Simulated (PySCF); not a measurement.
# [SnH5]− (SMILES [H][Sn-]([H])([H])([H])[H]): CISD/STO-3G

What is the vertical singlet–triplet gap of [SnH5]− at CISD/STO-3G? Input form: a Python script.

Program for the calculation: PySCF 2.14.0.

### 1 The structure to begin with

[SnH5]−: 6 atoms, total charge -1, spin state singlet. As SMILES, `[H][Sn-]([H])([H])([H])[H]`. The shape comes from GFN2-xTB, which is rough for such elements, and wasn't checked as a minimum.

Bond lengths: Sn1–H2 1.885 Å, Sn1–H3 1.889 Å, Sn1–H4 1.782 Å, Sn1–H5 1.783 Å, Sn1–H6 1.782 Å. Angles: H2–Sn1–H3 179.8°, H2–Sn1–H4 90.0°, H2–Sn1–H5 89.9°, H2–Sn1–H6 90.0°, H3–Sn1–H4 90.0°, H3–Sn1–H5 89.9°, H3–Sn1–H6 90.2°, H4–Sn1–H5 120.0°, H4–Sn1–H6 120.0°, H5–Sn1–H6 119.9°.

### 2 A single-point energy at CISD/STO-3G

calc.py reads:

```python
from pyscf import gto, scf, ci

mol = gto.M(
    atom='''
Sn       0.000450      -0.001410       0.000420
H       -0.020070      -0.006290       1.885790
H        0.020250       0.010720      -1.888030
H        1.782780       0.010780       0.018860
H       -0.902470       1.535970      -0.003420
H       -0.880950      -1.549760      -0.013620
''',
    verbose=4,
    basis='sto-3g',
    max_memory=1860,
    charge=-1,
)

myscf = scf.RHF(mol)
myscf.conv_tol = 1e-10
myscf.kernel()
if not myscf.converged:
    myscf = myscf.newton().run(myscf.mo_coeff, myscf.mo_occ)

cisd = ci.CISD(myscf, frozen=18)
cisd.kernel()
etot = cisd.e_tot
print(f'total energy: {etot:.8f} hartree')
```

Command:

```console
$ OMP_NUM_THREADS=1 python calc.py
```

Output:

```text
PySCF version 2.14.0

[INPUT] num. atoms = 6
[INPUT] num. electrons = 56
[INPUT] charge = -1
[INPUT] spin (= nelec alpha-beta = 2S) = 0
[INPUT] symmetry False subgroup None
[INPUT] Mole.unit = angstrom
[INPUT] Symbol           X                Y                Z      unit          X                Y                Z       unit  Magmom
[INPUT]  1 Sn     0.000450000000  -0.001410000000   0.000420000000 AA    0.000850376756  -0.002664513836   0.000793684972 Bohr   0.0
[INPUT]  2 H     -0.020070000000  -0.006290000000   1.885790000000 AA   -0.037926803320  -0.011886377324   3.563626628444 Bohr   0.0
[INPUT]  3 H      0.020250000000   0.010720000000  -1.888030000000 AA    0.038266954022   0.020257864055  -3.567859614963 Bohr   0.0
[INPUT]  4 H      1.782780000000   0.010780000000   0.018860000000 AA    3.368965940352   0.020371247623   0.035640234709 Bohr   0.0
[INPUT]  5 H     -0.902470000000   1.535970000000  -0.003420000000 AA   -1.705421135636   2.902562635548  -0.006462863346 Bohr   0.0
[INPUT]  6 H     -0.880950000000  -1.549760000000  -0.013620000000 AA   -1.664754229436  -2.928621958806  -0.025738069817 Bohr   0.0

nuclear repulsion = 74.454838936137
number of shells = 16
number of NR pGTOs = 96
number of NR cGTOs = 32
basis = sto-3g
ecp = {}

******** <class 'pyscf.scf.hf.RHF'> ********
method = RHF
initial guess = minao
damping factor = 0
level_shift factor = 0
DIIS = <class 'pyscf.scf.diis.CDIIS'>
diis_start_cycle = 1
diis_space = 8
diis_damp = 0
SCF conv_tol = 1e-10
SCF conv_tol_grad = None
SCF max_cycles = 50
direct_scf = True
direct_scf_tol = 1e-13
Set gradient conv threshold to 1e-05
Initial guess from minao.
init E= -5948.54973497974
  HOMO = -0.377851004488821  LUMO = 0.0324403498784702  gap/eV = 11.16460
cycle= 1 E= -5965.86848636712  delta_E= -17.3  |g|= 0.386  |ddm|= 2.53
  HOMO = 0.077243564268889  LUMO = 0.729647717954695  gap/eV = 17.75282
cycle= 2 E= -5965.93518214004  delta_E= -0.0667  |g|= 0.0231  |ddm|= 0.751
  HOMO = 0.0560770093636278  LUMO = 0.714078456657742  gap/eV = 17.90513
cycle= 3 E= -5965.93546702403  delta_E= -0.000285  |g|= 0.00312  |ddm|= 0.0475
  HOMO = 0.0560984860054233  LUMO = 0.714118768305853  gap/eV = 17.90564
cycle= 4 E= -5965.93547277245  delta_E= -5.75e-06  |g|= 0.000226  |ddm|= 0.00725
  HOMO = 0.0561209305324147  LUMO = 0.714203615894438  gap/eV = 17.90734
cycle= 5 E= -5965.93547280423  delta_E= -3.18e-08  |g|= 1.18e-05  |ddm|= 0.000563
  HOMO = 0.0561225082457817  LUMO = 0.714204702247655  gap/eV = 17.90733
cycle= 6 E= -5965.9354728043  delta_E= -6.55e-11  |g|= 1.68e-06  |ddm|= 2.41e-05
  HOMO = 0.0561223543361793  LUMO = 0.714204696754108  gap/eV = 17.90733
Extra cycle  E= -5965.93547280429  delta_E= 1.09e-11  |g|= 4.72e-07  |ddm|= 3.46e-06
converged SCF energy = -5965.93547280429

******** <class 'pyscf.ci.cisd.RCISD'> ********
CISD nocc = 10, nmo = 14
frozen orbitals 18
max_cycle = 50
direct = 0
conv_tol = 1e-09
max_cycle = 50
max_space = 12
lindep = 0
nroots = 1
Init t2, MP2 energy = -0.049925653352581
RCISD converged
E(RCISD) = -5966.007413431939  E_corr = -0.0719406276522338
total energy: -5966.00741343 hartree
```

Wall time 0.69 s (1 thread of Intel Xeon Platinum 8375C at 2.90GHz (Ice Lake), shared host); peak memory 0.1 GiB.

### 3 The triplet

calc.py reads:

```python
from pyscf import gto, scf, ci

mol = gto.Mole()
mol.atom = '''
Sn       0.000450      -0.001410       0.000420
H       -0.020070      -0.006290       1.885790
H        0.020250       0.010720      -1.888030
H        1.782780       0.010780       0.018860
H       -0.902470       1.535970      -0.003420
H       -0.880950      -1.549760      -0.013620
'''
mol.max_memory = 1860
mol.spin = 2
mol.basis = 'sto-3g'
mol.charge = -1
mol.verbose = 3
mol.build()

calc0 = scf.UHF(mol)
calc0.conv_tol = 1e-10
calc0.kernel()
if not calc0.converged:
    calc0 = calc0.newton().run(calc0.mo_coeff, calc0.mo_occ)

cisd = ci.CISD(calc0, frozen=18)
cisd.kernel()
energy = cisd.e_tot
print('Final energy', energy)
```

Command:

```console
$ OMP_NUM_THREADS=1 python calc.py
```

Output:

```text
WARN: HOMO 0.0324403498784702 >= LUMO -0.377851004488821

WARN: HOMO 0.443762571114275 >= LUMO 0.371930064944154

WARN: HOMO 0.412135445413763 >= LUMO 0.376414378411228

WARN: HOMO 0.405856599059114 >= LUMO 0.398236468263826

WARN: HOMO 0.405518435916842 >= LUMO 0.400513765781669

WARN: HOMO 0.40500268582678 >= LUMO 0.400495975249323

WARN: HOMO 0.404958750745803 >= LUMO 0.400500309617129

WARN: HOMO 0.404715307381144 >= LUMO 0.400619273190399

WARN: HOMO 0.404958547440732 >= LUMO 0.400520351638044

WARN: HOMO 0.405008397670786 >= LUMO 0.400490660621799

WARN: HOMO 0.405093593360518 >= LUMO 0.400446425059686

WARN: HOMO 0.404995415507606 >= LUMO 0.400488817201265

WARN: HOMO 0.405031844108643 >= LUMO 0.400476808093404

WARN: HOMO 0.405034390844036 >= LUMO 0.400473227194531

WARN: HOMO 0.405031261143971 >= LUMO 0.40047502915308

WARN: HOMO 0.405031607485858 >= LUMO 0.400474714963179

WARN: HOMO 0.40503155976627 >= LUMO 0.400474638103564

WARN: HOMO 0.405031484950105 >= LUMO 0.400474767359129

WARN: HOMO 0.405031499448565 >= LUMO 0.400474783858297

converged SCF energy = -5965.6078480618  <S^2> = 2.1698013  2S+1 = 3.1111421
E(UCISD) = -5965.702043644357  E_corr = -0.09419558256213655
Final energy -5965.702043644357
```

Run time: 0.95 s. Hardware: 1 thread of Intel Xeon Platinum 8375C at 2.90GHz (Ice Lake), shared host; peak memory 0.11 GiB.

### 4 Summary of results

Level: CISD/STO-3G, 18 core orbitals frozen.

```
                                                           quantity           value
                                              singlet: total energy  -5966.00741 Eh
                       singlet: HOMO energy (Hartree–Fock orbitals)         1.53 eV
                       singlet: LUMO energy (Hartree–Fock orbitals)        19.43 eV
     singlet: HOMO–LUMO gap (to an unbound level, set by the basis)        17.91 eV
              singlet: correlation energy (18 core orbitals frozen)       -71.9 mEh
                                              triplet: total energy  -5965.70204 Eh
triplet: HOMO energy (Hartree–Fock orbitals) (highest over α and β)        11.02 eV
              triplet: correlation energy (18 core orbitals frozen)       -94.2 mEh
                         triplet: ⟨S²⟩ of the reference determinant           2.170
                   vertical energy of the triplet above the singlet        8.310 eV
```

In words: At this shape the triplet lies 8.31 eV (802 kJ/mol) above the singlet. For an anion a state so high probably lies above electron detachment. In a minimal basis such a difference can be off by several eV, whatever the method. The HOMO (singlet) lies at positive energy, 1.53 eV: the electron is unbound at this level or held by a compact basis; values depend on the basis. The HOMO (triplet) lies at positive energy, 11.02 eV: the electron is unbound at this level or held by a compact basis; values depend on the basis.
